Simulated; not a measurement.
**C2H7AlOSi: vertical spin-state energies in Python**

Which spin state of C2H7AlOSi lies lowest at this geometry? The task is vertical spin-state energies, for C2H7AlOSi. SMILES: [CH3][Al]1[O][CH]1[SiH3].

All numbers are computed with an electronic-structure code, driven from Python. Level of theory: r2SCAN/def2-SVPD.

### 1 The structure

Bond lengths: C1–Al2 1.945 Å, Al2–O3 1.831 Å, Al2–C4 1.996 Å, O3–C4 1.411 Å, C4–Si5 1.853 Å, C1–H6 1.076 Å, C1–H7 1.161 Å, C1–H8 1.082 Å, C4–H9 1.128 Å, Si5–H10 1.443 Å, Si5–H11 1.463 Å, Si5–H12 1.490 Å. Angles (14 of 22 angles, heavy atoms first): C1–Al2–O3 149.0°, C1–Al2–C4 139.4°, O3–Al2–C4 43.0°, Al2–O3–C4 74.7°, Al2–C4–O3 62.3°, Al2–C4–Si5 112.6°, O3–C4–Si5 112.3°, Al2–C1–H6 113.5°, Al2–C1–H7 108.1°, Al2–C1–H8 110.7°, Al2–C4–H9 116.0°, O3–C4–H9 112.8°, Si5–C4–H9 124.6°, C4–Si5–H10 110.5°.

The script holds or builds the structure itself.

### 2 The script

File spin.py:

```python
"""Gap between spin states of C2H7AlOSi at one geometry."""

import dft as az

GEOMETRY = """
C    -2.30080   -0.65170   -0.02470
Al   -0.71080   -0.39660    1.06650
O     1.01770   -0.86050    1.45320
C     1.09110    0.45300    0.94340
Si    1.73990    0.49870   -0.79190
H    -2.12510   -1.24030   -0.90870
H    -2.65760    0.39070   -0.38990
H    -3.11130   -1.05320    0.56900
H     1.33230    1.21720    1.73680
H     1.31930   -0.67370   -1.52050
H     1.25780    1.72330   -1.43080
H     3.22440    0.53790   -0.66850
"""

c2h7alosi = az.Crystal.molecule()
for line in GEOMETRY.strip().splitlines():
    symbol, *xyz = line.split()
    c2h7alosi = c2h7alosi.atom(symbol, [float(v) for v in xyz])

calc = (
    c2h7alosi.calculation()
    .basis(gaussian="def2-SVPD")  # the orbital basis, by name
    .functional("r2SCAN")
)
found = {}
for unpaired in [0, 2]:
    data = calc.spin("collinear", total=unpaired).run(threads=1).report
    s = unpaired / 2
    found[unpaired] = data["free_energy_ev"]
    print(f"2S+1 = {unpaired + 1}: E = {found[unpaired]:.5f} eV, <S^2> = {abs(data['mean_field']['state']['spin_squared']):.3f} (pure state {s * (s + 1):.2f})")
lowest = min(found, key=found.get)
for unpaired, e in found.items():
    print(f"multiplicity {unpaired + 1}: {(e - found[lowest]):.3f} eV above the lowest")
```

### 3 What the engine is handed

The engine receives this input (first run):

```yaml
crystal:
  periodic: [false, false, false]
  atoms:
    - { symbol: C, position_ang: [-2.3008, -0.6517, -0.0247] }
    - { symbol: Al, position_ang: [-0.7108, -0.3966, 1.0665] }
    - { symbol: O, position_ang: [1.0177, -0.8605, 1.4532] }
    - { symbol: C, position_ang: [1.0911, 0.453, 0.9434] }
    - { symbol: Si, position_ang: [1.7399, 0.4987, -0.7919] }
    - { symbol: H, position_ang: [-2.1251, -1.2403, -0.9087] }
    - { symbol: H, position_ang: [-2.6576, 0.3907, -0.3899] }
    - { symbol: H, position_ang: [-3.1113, -1.0532, 0.569] }
    - { symbol: H, position_ang: [1.3323, 1.2172, 1.7368] }
    - { symbol: H, position_ang: [1.3193, -0.6737, -1.5205] }
    - { symbol: H, position_ang: [1.2578, 1.7233, -1.4308] }
    - { symbol: H, position_ang: [3.2244, 0.5379, -0.6685] }
basis:
  gaussian:
    orbitals: def2-SVPD
hamiltonian:
  xc: r2scan
magnetization:
  spin_polarized: true
  initial_magnetization: 0.0
```

### 4 Running it

Started as:

```sh
$ python spin.py
```

The program printed:

```text
2S+1 = 1: E = -18696.86134 eV, <S^2> = 0.000 (pure state 0.00)
2S+1 = 3: E = -18695.89312 eV, <S^2> = 2.007 (pure state 2.00)
multiplicity 1: 0.000 eV above the lowest
multiplicity 3: 0.968 eV above the lowest
```

Run time: 92 s. Hardware: 1 thread of Arm Neoverse V1, shared host; peak memory 0.59 GiB.

### 5 What changed from run to run

The engine's inputs for the other runs:

Run 2, against run 1:

```diff
@@ -23 +23 @@
-  initial_magnetization: 0.0
+  initial_magnetization: 2.0
```

### 6 The engine's runs

One row for each of the 2 runs:

| run | 2S+1 | energy from run 1 (eV) | <S²> | SCF cycles | CPU time (s) |
| --- | --- | --- | --- | --- | --- |
| 1 | 1 | 0.0000 | 0.00 | 37 | 64 |
| 2 | 3 | 0.9682 | 2.01 | 19 | 27 |

### 7 Summary of results

```
        quantity             value
   runs compared                 2
          lowest  run 1 (2S+1 = 1)
next above it by          0.968 eV
```

What this shows: In order: multiplicity 1 (+0.00 eV) and multiplicity 3 (+0.97 eV), all at the one geometry. The geometry is a force-field or estimated start, not a minimum of this method, and the basis set is short of its limit. All parts are taken at fixed geometry, without zero-point energy.
